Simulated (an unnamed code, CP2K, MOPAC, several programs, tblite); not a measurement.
Energy against volume for an ordered 4-atom cell of CaZrN2 on the wurtzite lattice (P3m1), at fixed shape and fractional coordinates, computed by several methods (PBE and r2SCAN, where shown, with plane waves in the unnamed code); the cell shown is that of r2SCAN. With free coordinates or axes held, a curve is too stiff, and on another method's shape its minimum isn't the method's own volume. The symmetry is P3m1 (No. 156, trigonal); a = 3.700 Å, c = 5.668 Å in the conventional setting, 16.80 Å³ an atom. Around Ca lie 4 N at 2.27–2.50 Å; around Zr lie 4 N at 1.93–2.19 Å; around N lie 3 Zr at 2.19 Å and 1 Ca at 2.50 Å; around N lie 1 Zr at 1.93 Å and 3 Ca at 2.27 Å. No spin polarisation and no zero-point or thermal motion; the cell was built from a prototype and may be hypothetical. Energies count from each curve's lowest point; fits are third-order Birch-Murnaghan.

Space group P3m1 (No. 156). a = 3.700 Å, b = 3.700 Å, c = 5.668 Å, α = 90.00°, β = 90.00°, γ = 120.00°
```
atom  site  symmetry       x       y       z
  Ca    1b       3m.  0.3333  0.6667  0.9793
  Zr    1c       3m.  0.6667  0.3333  0.5052
   N    1b       3m.  0.3333  0.6667  0.4205
   N    1c       3m.  0.6667  0.3333  0.8451
```

r2SCAN, on the shape of its own relaxed cell:
```csv
V (Å³/atom),E (meV/atom)
15.793,27.14
16.297,6.44
16.801,0.00
17.305,5.86
17.809,22.34
```
V₀ = 16.80 Å³ an atom and B₀ = 130 GPa.

PBE/DZVP (CP2K), on the shape of the cell shown:

| V (Å³/atom) | E (meV/atom) |
| --- | --- |
| 14.785 | 143.98 |
| 15.793 | 39.17 |
| 16.801 | 0.00 |
| 17.809 | 9.83 |
| 18.817 | 56.18 |

V₀ = 17.07 Å³ an atom and B₀ = 121 GPa.

PM7 (MOPAC), on the shape of the cell shown, as a cluster of 72 atoms at the zone centre:

| V (Å³/atom) | E (meV/atom) |
| --- | --- |
| 14.785 | 430.54 |
| 15.793 | 202.38 |
| 16.801 | 54.58 |
| 17.809 | 0.00 |
| 18.817 | 20.89 |

The points scatter about a smooth fit, a numerical artefact, so no fit is quoted.

GFN1-xTB (tblite), on the shape of the cell shown, as a cluster of 72 atoms at the zone centre:

| V (Å³/atom) | E (meV/atom) |
| --- | --- |
| 14.785 | 0.00 |
| 15.793 | 93.85 |
| 16.801 | 210.00 |
| 17.809 | 339.78 |
| 18.817 | 477.65 |

The lowest point is an end point, so the minimum isn't bracketed.

Task: PBE/SZV (CP2K), on the shape of the cell shown, gives
```tsv
V (Å³/atom)	E (meV/atom)
14.785	230.12
15.793	83.69
16.801	13.76
17.809	0.00
18.817	27.17
```
What equilibrium volume and bulk modulus follow?

Result: V₀ = 17.60 Å³ an atom and B₀ = 121 GPa.

Wall-clock times, where recorded: r2SCAN single point in the unnamed code (5 runs, 4 atoms), 5.9 to 7 s each on 2 threads. They ran on Arm Neoverse V1. The hosts were shared with other jobs. The unnamed code was a development build.
